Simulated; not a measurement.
**BiAs2O2: one candidate structure**

Where does BiAs2O2 go from the start given, ThCr2Si2 type (I4/mmm, No. 139)?

Method: DFT PBE, scalar-relativistic, plane waves, PAW.

### 1 The structure to begin with

The structure is tetragonal, space group I4/mmm (No. 139). The conventional cell has a = 4.027 Å, b = 4.027 Å, c = 10.567 Å, α = 90.00°, β = 90.00°, γ = 90.00°. Bi (site symmetry 4/mmm) has 8 O at 3.14 Å and 8 As at 3.32 Å as nearest neighbours. As (site symmetry -4m2) has 4 O at 2.40 Å and 4 As at 2.85 Å and 4 Bi at 3.32 Å as nearest neighbours. Around O (site symmetry 4mm) lie 4 As at 2.40 Å and 1 O at 2.66 Å and 4 Bi at 3.14 Å.

Coordinates:

```
Bi As O
1.0
    -2.01364    2.01364    5.28331
     2.01364   -2.01364    5.28331
     2.01364    2.01364   -5.28331
Bi As O
1 2 2
Direct
  0.00000 0.00000 0.00000
  0.25000 0.75000 0.50000
  0.75000 0.25000 0.50000
  0.62600 0.62600 0.00000
  0.37400 0.37400 0.00000
```

### 2 Quick check of gap, pressure and forces

Contents of input.yaml:

```yaml
crystal:
  lattice:
    - [-2.0136392906, 2.0136392906, 5.28331101]
    - [2.0136392906, -2.0136392906, 5.28331101]
    - [2.0136392906, 2.0136392906, -5.28331101]
  atoms:
    - { symbol: Bi, position: [0.0, 0.0, 0.0] }
    - { symbol: As, position: [0.25, 0.75, 0.5] }
    - { symbol: As, position: [0.75, 0.25, 0.5] }
    - { symbol: O, position: [0.626, 0.626, 0.0] }
    - { symbol: O, position: [0.374, 0.374, 0.0] }
basis:
  ecutwfc: 420
kpoints:
  mp_grid: { grid: [6, 6, 6] }
hamiltonian:
  xc: pbe
scf:
  occupations: { method: gaussian, width: 0.1 }
  lower_state_search: "off"
output:
  forces: true
  stress: true
  eigenvalues: true
```

Run with:

```sh
dft run input.yaml --threads 1 --pin off --max-ram 2560MiB --backend cpu --events-out ev --progress --plain --runs-dir out
```

Log, cut to the lines that bear on the results:

```text
[...]
SCF converged after 8 iterations
Free energy (F): -23236.549051 eV
[...]
E sigma→0 (E₀):  -23236.536380 eV
Entropy (-TS):   -0.025342 eV (-5.068 meV/atom)
Fermi energy:    11.033127 eV
[...]
--- Forces (eV/Å), atoms counted from 1 ---
  atom   1  Bi     0.00000000     0.00000000     0.00000000
  atom   2  As     0.00000000    -0.00000000     0.00000000
  atom   3  As    -0.00000000     0.00000000     0.00000000
  atom   4  O      0.00000000     0.00000000     0.86516110
  atom   5  O      0.00000000     0.00000000    -0.86516110
[...]
--- Stress (GPa, compression-positive) ---
        0.084914       0.000000       0.000000
        0.000000       0.084914      -0.000000
        0.000000      -0.000000      -2.770009
  P = ⅓ Tr σ = -0.8667 GPa (-8.667 kbar)
--- Band table (eV; the first three rows and the last of 30) ---
[...]
```

Wall time 3.8 s (1 thread of AMD EPYC 9R45 (Zen 5), shared host); peak memory 0.39 GiB.

The probe gives pressure -0.9 GPa, largest force 0.87 eV/Å, gap on this mesh none (metal). With stress or forces this large, a rough relaxation on a coarse mesh goes ahead of the careful one.

### 3 Coarse relaxation

Changes to input.yaml since step 2:

```diff
@@ -24 +24,6 @@
   eigenvalues: true
+relax:
+  adjacent_minimum: "off"
+  f_tol: 0.04
+  max_steps: 70
+  cell: { stress_tol: 0.4 }
```

Run with:

```sh
dft run input.yaml --threads 1 --pin off --max-ram 2560MiB --backend cpu --events-out ev --progress --plain --runs-dir out
```

Log:

```text
Warning: RAYON_NUM_THREADS=1 ignored (pool sized by the plan → 1); use --threads N
basis.fft_grid_basis auto: the FFT boxes are laid along the combinations [[1, 0, 1], [0, 1, 1], [0, 0, 1]] of the cell's own vectors, 4.027, 4.027 and 6.002 Å long. The dense box has 27×27×45 points. Along the cell's own vectors, as sized, it would have 45×45×45, 2.78 times as many. Of the 16 symmetry operations that the crystal satisfies within crystal.symmetry.tolerance (time reversal apart; of a slab, those that keep its plane) the dense box along the cell's own vectors carries 16, and the one as laid loses 12 of those. basis.fft_grid_basis: typed keeps the cell's own vectors: state it where this run's energies or levels are differenced outside the engine with another run's, or held beside a run that keeps those vectors.
Engine: dft, x86_64-unknown-linux-gnu
Pseudopotentials: kind: paw
Pseudopotential: Bi, paw, valence charge 15, recommended cutoff 420 eV (normal), Bi.paw
Pseudopotential: As, paw, valence charge 15, recommended cutoff 420 eV (normal), As.paw
Pseudopotential: O, paw, valence charge 6, recommended cutoff 420 eV (normal), O.paw
Functional definition: PBE
  parameter kappa = 0.804
  parameter beta = 0.06672455060314922
  exchange = pbe_x(kappa = kappa, mu = beta*pi^2/3)
  correlation = pbe_c(beta = beta)
Crystal: 5 atoms, lattice volume = 85.690 Å³
Basis set: ecut = 420 eV, 1677 PW (Γ), FFT grids on a1+a3, a2+a3, a3, exchange–correlation on 54×54×90 points (8 copies of the dense FFT grid, shifted against one another)
Bands: 35, of which v1, the nominal top of the filled ones, is band 29 counted from 1 (28 counted from 0)
Symmetry: 16 space group operations
Space group: I4/mmm (ITA 139), of the structure as read, at distance tolerance 4.4e-5 Å
k-points: 30 of 216
Non-local potential: Bi, projectors of the file, l = 0: 2, l = 1: 2, l = 2: 2, l = 3: 2
Non-local potential: As, projectors of the file, l = 0: 2, l = 1: 2, l = 2: 3, l = 3: 1
Non-local potential: O, projectors of the file, l = 0: 2, l = 1: 2, l = 2: 1
PAW form: soft (Blöchl's): semilocal exchange-correlation on the pseudo side does not see the compensation charge
PAW one-centre angular grid: Bi, 590 points (default); XC on 64 Gauss nodes
PAW one-centre angular grid: As, 590 points (default); XC on 64 Gauss nodes
PAW one-centre angular grid: O, 110 points (default); XC on 64 Gauss nodes
Initial density: superposition of atomic densities (neutral atoms: chi_scale 0, normalization atom), corrected by the library's trained network
Initial wavefunctions: pseudopotential atomic-orbital guess
Functional: x = pbe(κ = 0.804, μ = 0.2195149727645171), c = pbe(β = 0.06672455060314922)
SCF iter   1: F=—  HF=-23236.559326 eV  |F-HF|=—  |Δ(HF+E_count)|=         —  Δρ=9.37e-3  dr2=4.70e-2  ethr=1.77e-3  ⟨swp⟩=6.2  Hψ=4182  notcnv=0
preconditioner: auto → Kerker (q_TF=auto, 2.549 Å⁻¹)  [metal: Δε(μ)=0.017 eV  Ē_g=13.584 eV  σ=0.100 eV  W_gap=0.10  n_scr=32 (ndim 8)  ℏωp=24.4 eV  f_vac=0.000  D(μ)=4.99/eV (n_scr^D=44)]
SCF iter   2: F=—  HF=-23236.551582 eV  |F-HF|=—  |Δ(HF+E_count)|=   7.74e-3  Δρ=4.57e-3  dr2=1.39e-2  ethr=8.25e-5  ⟨swp⟩=1.0  Hψ=1290  notcnv=0
SCF iter   3: F=—  HF=-23236.549223 eV  |F-HF|=—  |Δ(HF+E_count)|=   2.36e-3  Δρ=6.50e-4  dr2=4.93e-4  ethr=2.44e-5  ⟨swp⟩=1.9  Hψ=1127  notcnv=0
SCF iter   4: F=—  HF=-23236.549178 eV  |F-HF|=—  |Δ(HF+E_count)|=   4.43e-5  Δρ=2.30e-4  dr2=6.55e-5  ethr=8.65e-7  ⟨swp⟩=2.2  Hψ=1820  notcnv=0
SCF iter   5: F=—  HF=-23236.549050 eV  |F-HF|=—  |Δ(HF+E_count)|=   1.28e-4  Δρ=9.19e-5  dr2=3.73e-6  ethr=1.15e-7  ⟨swp⟩=2.0  Hψ=1870  notcnv=0
SCF iter   6: F=—  HF=-23236.549051 eV  |F-HF|=—  |Δ(HF+E_count)|=   4.81e-7  Δρ=3.48e-5  dr2=8.01e-7  ethr=6.55e-9  ⟨swp⟩=2.0  Hψ=1829  notcnv=0
SCF iter   7: F=—  HF=-23236.549051 eV  |F-HF|=—  |Δ(HF+E_count)|=   3.82e-7  Δρ=9.27e-6  dr2=1.04e-7  ethr=1.40e-9  ⟨swp⟩=3.0  Hψ=2006  notcnv=0
SCF iter   8: F=-23236.549051 eV  HF=-23236.549051 eV  |F-HF|=2.83e-9  |Δ(HF+E_count)|=   6.62e-9  Δρ=2.08e-6  dr2=5.80e-9  ethr=1.75e-10  ⟨swp⟩=7.2  Hψ=3761  notcnv=0
SCF 1 converged in 8 iterations: F = -23236.549051 eV  dr2 = 5.80e-9
relax step   1: F+E_penalty+E_count = -23236.54905100 eV  Δ(F+E_penalty+E_count) = +0.000e0 eV  max|allowed force component| = 8.652e-1 eV/Å  Δτ_max = 0.0000 Å  P = -0.867 GPa  Ω = 85.690 Å³  (8 SCF iters, dr2 threshold 1.00e-7 eV, accepted)
Crystal: 5 atoms, lattice volume = 89.276 Å³
Basis set: ecut = 420 eV, 1701 PW (Γ), FFT grids on a1+a3, a2+a3, a3, exchange–correlation on 54×54×90 points (8 copies of the dense FFT grid, shifted against one another)
Initial density: handed on by an earlier stage of this run
Initial wavefunctions: those handed on with the density
iter 1 solved again at ethr=1.41e-3 eV; its pass at ethr=3.10e-3 eV (dr2=8.03e-1 eV) is discarded
SCF iter   1: F=—  HF=-23237.328543 eV  |F-HF|=—  |Δ(HF+E_count)|=         —  Δρ=2.41e-2  dr2=8.09e-1  ethr=1.41e-3  ⟨swp⟩=1.0  Hψ=4985  notcnv=0
preconditioner: auto → Kerker (q_TF=auto, 2.532 Å⁻¹)  [metal: Δε(μ)=0.012 eV  Ē_g=13.708 eV  σ=0.100 eV  W_gap=0.07  n_scr=32 (ndim 8)  ℏωp=23.9 eV  f_vac=0.000  D(μ)=3.23/eV (n_scr^D=32)]
SCF iter   2: F=—  HF=-23237.230951 eV  |F-HF|=—  |Δ(HF+E_count)|=   9.76e-2  Δρ=1.21e-2  dr2=3.32e-1  ethr=1.41e-3  ⟨swp⟩=2.0  Hψ=1118  notcnv=0
SCF iter   3: F=—  HF=-23237.170603 eV  |F-HF|=—  |Δ(HF+E_count)|=   6.03e-2  Δρ=2.83e-3  dr2=2.10e-2  ethr=5.82e-4  ⟨swp⟩=2.0  Hψ=1263  notcnv=0
SCF iter   4: F=—  HF=-23237.167517 eV  |F-HF|=—  |Δ(HF+E_count)|=   3.09e-3  Δρ=7.55e-4  dr2=6.56e-4  ethr=3.68e-5  ⟨swp⟩=2.0  Hψ=1918  notcnv=0
SCF iter   5: F=—  HF=-23237.166429 eV  |F-HF|=—  |Δ(HF+E_count)|=   1.09e-3  Δρ=4.88e-4  dr2=2.24e-4  ethr=1.15e-6  ⟨swp⟩=2.0  Hψ=1919  notcnv=0
SCF iter   6: F=—  HF=-23237.166534 eV  |F-HF|=—  |Δ(HF+E_count)|=   1.05e-4  Δρ=1.45e-4  dr2=3.37e-5  ethr=3.93e-7  ⟨swp⟩=2.0  Hψ=1350  notcnv=0
SCF iter   7: F=—  HF=-23237.166538 eV  |F-HF|=—  |Δ(HF+E_count)|=   3.16e-6  Δρ=4.64e-5  dr2=4.08e-6  ethr=5.91e-8  ⟨swp⟩=2.0  Hψ=1338  notcnv=0
SCF iter   8: F=-23237.166537 eV  HF=-23237.166537 eV  |F-HF|=9.38e-8  |Δ(HF+E_count)|=   6.05e-7  Δρ=1.37e-5  dr2=2.82e-7  ethr=8.77e-10  ⟨swp⟩=3.9  Hψ=4525  notcnv=0
SCF 2 converged in 8 iterations: F = -23237.166537 eV  dr2 = 2.82e-7
relax step   2: F+E_penalty+E_count = -23237.16653693 eV  Δ(F+E_penalty+E_count) = -6.175e-1 eV  max|allowed force component| = 1.845e0 eV/Å  Δτ_max = 0.1782 Å  P = -2.204 GPa  Ω = 89.276 Å³  energy of the carried Pulay correction = -6.594e-3 eV  (8 SCF iters, dr2 threshold 5.00e-7 eV, accepted)
Crystal: 5 atoms, lattice volume = 90.445 Å³
Basis set: ecut = 420 eV, 1733 PW (Γ), FFT grids on a1+a3, a2+a3, a3, exchange–correlation on 54×54×90 points (8 copies of the dense FFT grid, shifted against one another)
iter 1 solved again at ethr=4.95e-4 eV; its pass at ethr=3.10e-3 eV (dr2=2.82e-1 eV) is discarded
SCF iter   1: F=—  HF=-23237.956105 eV  |F-HF|=—  |Δ(HF+E_count)|=         —  Δρ=2.12e-2  dr2=2.87e-1  ethr=4.95e-4  ⟨swp⟩=1.0  Hψ=5069  notcnv=0
preconditioner: auto → Kerker (q_TF=auto, 2.526 Å⁻¹)  [metal: Δε(μ)=0.015 eV  Ē_g=13.890 eV  σ=0.100 eV  W_gap=0.08  n_scr=32 (ndim 8)  ℏωp=23.8 eV  f_vac=0.010  D(μ)=3.57/eV (n_scr^D=32)]
SCF iter   2: F=—  HF=-23237.899035 eV  |F-HF|=—  |Δ(HF+E_count)|=   5.71e-2  Δρ=1.01e-2  dr2=9.68e-2  ethr=4.95e-4  ⟨swp⟩=1.9  Hψ=1093  notcnv=0
SCF iter   3: F=—  HF=-23237.876993 eV  |F-HF|=—  |Δ(HF+E_count)|=   2.20e-2  Δρ=1.60e-3  dr2=5.82e-3  ethr=1.70e-4  ⟨swp⟩=2.0  Hψ=1393  notcnv=0
SCF iter   4: F=—  HF=-23237.875968 eV  |F-HF|=—  |Δ(HF+E_count)|=   1.02e-3  Δρ=7.73e-4  dr2=1.81e-3  ethr=1.02e-5  ⟨swp⟩=2.0  Hψ=1639  notcnv=0
SCF iter   5: F=—  HF=-23237.875005 eV  |F-HF|=—  |Δ(HF+E_count)|=   9.64e-4  Δρ=3.92e-4  dr2=1.26e-4  ethr=3.17e-6  ⟨swp⟩=2.0  Hψ=1889  notcnv=0
SCF iter   6: F=—  HF=-23237.874978 eV  |F-HF|=—  |Δ(HF+E_count)|=   2.67e-5  Δρ=1.32e-4  dr2=2.94e-5  ethr=2.22e-7  ⟨swp⟩=2.0  Hψ=1899  notcnv=0
SCF iter   7: F=—  HF=-23237.874988 eV  |F-HF|=—  |Δ(HF+E_count)|=   1.01e-5  Δρ=4.61e-5  dr2=3.81e-6  ethr=5.16e-8  ⟨swp⟩=2.0  Hψ=1378  notcnv=0
SCF iter   8: F=-23237.874988 eV  HF=-23237.874988 eV  |F-HF|=8.42e-8  |Δ(HF+E_count)|=   3.72e-7  Δρ=1.18e-5  dr2=2.41e-7  ethr=8.77e-10  ⟨swp⟩=3.6  Hψ=4923  notcnv=0
SCF 3 converged in 8 iterations: F = -23237.874988 eV  dr2 = 2.41e-7
relax step   3: F+E_penalty+E_count = -23237.87498832 eV  Δ(F+E_penalty+E_count) = -7.085e-1 eV  max|allowed force component| = 1.213e0 eV/Å  Δτ_max = 0.1948 Å  P = -1.668 GPa  Ω = 90.445 Å³  energy of the carried Pulay correction = -8.686e-3 eV  (8 SCF iters, dr2 threshold 5.00e-7 eV, accepted)
[... from here on, the SCF cycles and remarks between the steps are left out ...]
relax step   4: F+E_penalty+E_count = -23238.22963769 eV  Δ(F+E_penalty+E_count) = -3.546e-1 eV  max|allowed force component| = 4.145e-1 eV/Å  Δτ_max = 0.1973 Å  P = +0.962 GPa  Ω = 89.695 Å³  energy of the carried Pulay correction = -7.347e-3 eV  (7 SCF iters, dr2 threshold 5.00e-7 eV, accepted)
relax step   5: F+E_penalty+E_count = -23238.30404912 eV  Δ(F+E_penalty+E_count) = -7.441e-2 eV  max|allowed force component| = 2.580e-1 eV/Å  Δτ_max = 0.1439 Å  P = -1.378 GPa  Ω = 93.442 Å³  energy of the carried Pulay correction = -1.392e-2 eV  (7 SCF iters, dr2 threshold 5.00e-7 eV, accepted)
relax step   6: F+E_penalty+E_count = -23238.37012436 eV  Δ(F+E_penalty+E_count) = -6.608e-2 eV  max|allowed force component| = 3.671e-1 eV/Å  Δτ_max = 0.1003 Å  P = -0.312 GPa  Ω = 93.117 Å³  energy of the carried Pulay correction = -1.336e-2 eV  (7 SCF iters, dr2 threshold 5.00e-7 eV, accepted)
relax step   7: F+E_penalty+E_count = -23238.63520307 eV  Δ(F+E_penalty+E_count) = -2.651e-1 eV  max|allowed force component| = 4.393e-1 eV/Å  Δτ_max = 0.1950 Å  P = +2.636 GPa  Ω = 90.973 Å³  energy of the carried Pulay correction = -9.621e-3 eV  (8 SCF iters, dr2 threshold 5.00e-7 eV, accepted)
relax step   8: F+E_penalty+E_count = -23238.74158059 eV  Δ(F+E_penalty+E_count) = -1.064e-1 eV  max|allowed force component| = 3.456e-1 eV/Å  Δτ_max = 0.1945 Å  P = +1.640 GPa  Ω = 93.203 Å³  energy of the carried Pulay correction = -1.351e-2 eV  (7 SCF iters, dr2 threshold 5.00e-7 eV, accepted)
relax step   9: F+E_penalty+E_count = -23238.78929996 eV  Δ(F+E_penalty+E_count) = -4.772e-2 eV  max|allowed force component| = 2.524e-1 eV/Å  Δτ_max = 0.0044 Å  P = -1.718 GPa  Ω = 97.361 Å³  energy of the carried Pulay correction = -2.052e-2 eV  (6 SCF iters, dr2 threshold 5.00e-7 eV, accepted)
relax step  10: F+E_penalty+E_count = -23238.81097935 eV  Δ(F+E_penalty+E_count) = -2.168e-2 eV  max|allowed force component| = 3.453e-2 eV/Å  Δτ_max = 0.1030 Å  P = +0.759 GPa  Ω = 96.924 Å³  energy of the carried Pulay correction = -1.980e-2 eV  (6 SCF iters, dr2 threshold 5.00e-7 eV, accepted)
relax step  11: F+E_penalty+E_count = -23238.81258629 eV  Δ(F+E_penalty+E_count) = -1.607e-3 eV  max|allowed force component| = 3.255e-3 eV/Å  Δτ_max = 0.0121 Å  P = +0.019 GPa  Ω = 97.361 Å³  energy of the carried Pulay correction = -2.052e-2 eV  (5 SCF iters, dr2 threshold 5.00e-7 eV, accepted)
relax step  12: F+E_penalty+E_count = -23238.89650885 eV  Δ(F+E_penalty+E_count) = -8.392e-2 eV  max|allowed force component| = 3.843e-3 eV/Å  Δτ_max = 0.0000 Å  P = +1.170 GPa  Ω = 97.361 Å³  stress off target by 1.67e0 GPa  SCF on the basis re-selected at this cell (its energy is not comparable with the rows above)  (7 SCF iters)
relax step  13: F+E_penalty+E_count = -23238.90211663 eV  Δ(F+E_penalty+E_count) = -5.608e-3 eV  max|allowed force component| = 1.074e-2 eV/Å  Δτ_max = 0.0014 Å  P = +0.073 GPa  Ω = 98.485 Å³  energy of the carried Pulay correction = -1.771e-3 eV  (5 SCF iters, dr2 threshold 5.00e-7 eV, accepted)
iter 1 solved again at ethr=3.90e-8 eV; its pass at ethr=3.10e-3 eV (dr2=2.22e-5 eV) is discarded
SCF iter   1: F=—  HF=-23238.903785 eV  |F-HF|=—  |Δ(HF+E_count)|=         —  Δρ=1.05e-4  dr2=1.18e-6  ethr=3.90e-8  ⟨swp⟩=3.8  Hψ=7101  notcnv=0
preconditioner: auto → LDOS  [metal: Δε(μ)=0.096 eV  Ē_g=14.541 eV  σ=0.100 eV  W_gap=0.50  n_scr=30 (ndim 8)  ℏωp=22.8 eV  f_vac=0.084  D(μ)=3.46/eV (n_scr^D=30)  β→1.0]
SCF iter   2: F=—  HF=-23238.904029 eV  |F-HF|=—  |Δ(HF+E_count)|=   2.44e-4  Δρ=2.27e-5  dr2=3.05e-7  ethr=2.08e-9  ⟨swp⟩=2.1  Hψ=1919  notcnv=0
SCF iter   3: F=—  HF=-23238.904029 eV  |F-HF|=—  |Δ(HF+E_count)|=   1.88e-7  Δρ=4.48e-6  dr2=1.49e-8  ethr=5.35e-10  ⟨swp⟩=2.0  Hψ=1894  notcnv=0
SCF iter   4: F=-23238.904029 eV  HF=-23238.904029 eV  |F-HF|=2.88e-9  |Δ(HF+E_count)|=   1.13e-7  Δρ=1.14e-6  dr2=1.57e-9  ethr=5.61e-12  ⟨swp⟩=6.3  Hψ=4513  notcnv=0
SCF 14 converged in 4 iterations: F = -23238.904029 eV  dr2 = 1.57e-9
relax step  14: F+E_penalty+E_count = -23238.90402939 eV  Δ(F+E_penalty+E_count) = -1.913e-3 eV  max|allowed force component| = 1.075e-2 eV/Å  Δτ_max = 0.0000 Å  P = +0.079 GPa  Ω = 98.485 Å³  stress off target by 1.80e-1 GPa  SCF on the basis re-selected at this cell (its energy is not comparable with the rows above)  (4 SCF iters)
basis re-selected at this cell: Δ(F+E_penalty+E_count) = -1.913e-3 eV, ΔP = +0.005 GPa vs the last step (what re-selecting the basis moved, of the pressure what is left beyond the Pulay correction that the steps carried, after the strain that the cell walked since its last selection, with what the two solves' SCF thresholds leave and, on support functions, any second-order correction that the steps lacked; it is no measure of the basis error at this ecutwfc). This SCF's stress stands 1.80e-1 GPa from its target on what of the cell is left free (relax.cell.stress_tol is 4.00e-1 GPa) and its largest allowed force component is 1.07e-2 eV/Å (relax.f_tol is 4.00e-2 eV/Å): within both
SCF converged after 4 iterations
Free energy (F): -23238.904029 eV
Harris-Foulkes:  -23238.904029 eV  (|F-HF|=2.88e-9)
Internal energy: -23238.886743 eV  (E = F + TS)
E sigma→0 (E₀):  -23238.895386 eV
Entropy (-TS):   -0.017287 eV (-3.457 meV/atom)
Fermi energy:    9.227448 eV
--- Per-component energies (eV) ---
  E_band       = -653.711802
  E_kinetic    = 849.671008
  E_local      = -6388.445989  (includes V_loc(G=0)·N_el)
  E_nonlocal   = -684.447546
  E_hartree    = 2972.395399
  E_xc         = -455.688875
  E_vxc        = -488.481965  (∫ρ·V_xc dr)
  E_paw        = -14644.778977  (= ΣΔE_a)
  E_vpaw       = 113.196666  (= ΣTr[D̂ρ^β])
  E_aug_tail   = 0.004176  (compensation charges beyond the density's cutoff)
  E_ewald      = -4887.595939
  E_smearing   = -0.017287  (= −TS)
  E_closure    = -0.000000  (closes the sum)
  Σ components = -23238.904029   (vs F -23238.904029, Δ=0.00e0)
--- Forces (eV/Å), atoms counted from 1 ---
  atom   1  Bi     0.00000000     0.00000000     0.00000000
  atom   2  As     0.00000000     0.00000000     0.00000000
  atom   3  As    -0.00000000     0.00000000     0.00000000
  atom   4  O      0.00000000     0.00000000     0.01074997
  atom   5  O      0.00000000     0.00000000    -0.01074997
  max |Σ_I F_I| component: 5.64e-18 eV/Å
--- Stress (GPa, compression-positive) ---
        0.179777       0.000000       0.000000
        0.000000       0.179777       0.000000
        0.000000      -0.000000      -0.123855
  P = ⅓ Tr σ = 0.0786 GPa (0.786 kbar)
--- Band table (eV; the first three rows and the last of 30) ---
  k-point 0: bands = ["-27.7402", "-27.7319", "-27.7126", "-27.7118", "-27.5124", "-27.5124", "-27.5077", "-27.5077", "-27.4441", "-27.4301", "-14.2352", "-14.1498", "-14.1498", "-14.0587", "-14.0583", "-10.9256", "-9.6900", "-1.9351", "-0.3426", "0.3056", "1.2169", "1.2169", "2.5422", "3.7678", "3.7678", "5.8202", "8.5022", "8.9952", "8.9952", "9.2947", "13.3589", "13.3589", "13.8250", "14.1296", "14.3483"]
  k-point 1: bands = ["-27.7368", "-27.7290", "-27.7154", "-27.7145", "-27.5126", "-27.5111", "-27.5090", "-27.5076", "-27.4422", "-27.4316", "-14.2315", "-14.1510", "-14.1504", "-14.0593", "-14.0550", "-10.7561", "-9.8247", "-1.9821", "-1.5633", "-0.5868", "1.8620", "2.8308", "3.0741", "3.9964", "4.5825", "5.7748", "6.9344", "8.8241", "9.0522", "10.8135", "11.8695", "12.5519", "13.1027", "13.5915", "13.9257"]
  k-point 2: bands = ["-27.7300", "-27.7232", "-27.7228", "-27.7184", "-27.5129", "-27.5117", "-27.5085", "-27.5074", "-27.4382", "-27.4346", "-14.2244", "-14.1534", "-14.1514", "-14.0615", "-14.0476", "-10.3687", "-10.0749", "-2.6391", "-2.5827", "-1.3892", "3.4813", "3.6022", "4.5161", "5.5031", "5.8060", "5.8526", "6.3452", "8.3027", "8.4212", "9.6156", "10.3361", "11.9037", "12.2653", "12.3714", "13.0671"]
  k-point 29: bands = ["-27.7402", "-27.7319", "-27.7126", "-27.7118", "-27.5124", "-27.5124", "-27.5077", "-27.5077", "-27.4441", "-27.4302", "-14.2188", "-14.1486", "-14.1486", "-14.0591", "-14.0582", "-10.9642", "-9.6410", "-2.2237", "-0.3771", "-0.2160", "1.0899", "1.0899", "3.8400", "3.8400", "4.6110", "5.2897", "9.1544", "9.2896", "9.6106", "9.6106", "11.4511", "14.1051", "14.1051", "14.3395", "14.3395"]
--- Relaxed structure (12 steps of the walk, 12 accepted, 2 SCFs on fresh bases) ---
  F+E_penalty+E_count = -23238.90402939 eV   max|allowed force component| = 1.075e-2 eV/Å   (the final SCF, on the basis selected at the relaxed cell)
  cell:  # Å, volume = 98.4850 Å³
    - [-2.239234090300058, 2.239234090300058, 4.910337032814158]
    - [2.239234090300058, -2.239234090300058, 4.910337032814158]
    - [2.239234090300058, 2.239234090300058, -4.910337032814158]
  atoms:
    - { symbol: Bi, position: [-2.1013773796844047e-18, -2.101377379684406e-18, -1.1051392748527496e-33] }
    - { symbol: As, position: [0.25, 0.7499999999999999, 0.49999999999999994] }
    - { symbol: As, position: [0.7499999999999999, 0.25, 0.49999999999999994] }
    - { symbol: O, position: [0.7488459966789974, 0.7488459966789974, -2.795269451604721e-33] }
    - { symbol: O, position: [0.2511540033210025, 0.2511540033210025, -1.9241111231665607e-33] }
```

It took 23 s on 1 thread of AMD EPYC 9R45 (Zen 5), shared host; peak memory 0.43 GiB.

The steps of the relaxation:

```
step  energy from step 1 (eV/cell)  largest force component (eV/Å)  pressure (GPa)  volume (Å³)
   1                        0.0000                          0.8652           -0.87        85.69
   2                       -0.6175                          1.8452           -2.20        89.28
   3                       -1.3259                          1.2134           -1.67        90.44
   4                       -1.6806                          0.4145            0.96        89.70
   5                       -1.7550                          0.2580           -1.38        93.44
   6                       -1.8211                          0.3671           -0.31        93.12
   7                       -2.0862                          0.4393            2.64        90.97
   8                       -2.1925                          0.3456            1.64        93.20
   9                       -2.2402                          0.2524           -1.72        97.36
  10                       -2.2619                          0.0345            0.76        96.92
  11                       -2.2635                          0.0033            0.02        97.36
  12                       -2.3475                          0.0038            1.17        97.36
  13                       -2.3531                          0.0107            0.07        98.49
  14                       -2.3550                          0.0107            0.08        98.49
```

Step 1 is the start. Steps 12, 14 each repeat the geometry before them on a plane-wave basis chosen anew, so the energy can jump there without any move.

Lengths and angles in the start's conventional setting:

|  | before | after | change |
| --- | --- | --- | --- |
| a (Å) | 4.027 | 4.478 | +11.2 % |
| b (Å) | 4.027 | 4.478 | +11.2 % |
| c (Å) | 10.567 | 9.821 | -7.1 % |
| volume (Å³/atom) | 17.14 | 19.70 | +14.9 % |
| shortest distance (Å) | 2.402 | 2.239 | -6.8 % |
| space group (0.01 Å) | I4/mmm | I4/mmm | same |

The run keeps the 16 symmetry operations of the start, so it could not have lowered the symmetry.

(Continued in part 2 of 2.)
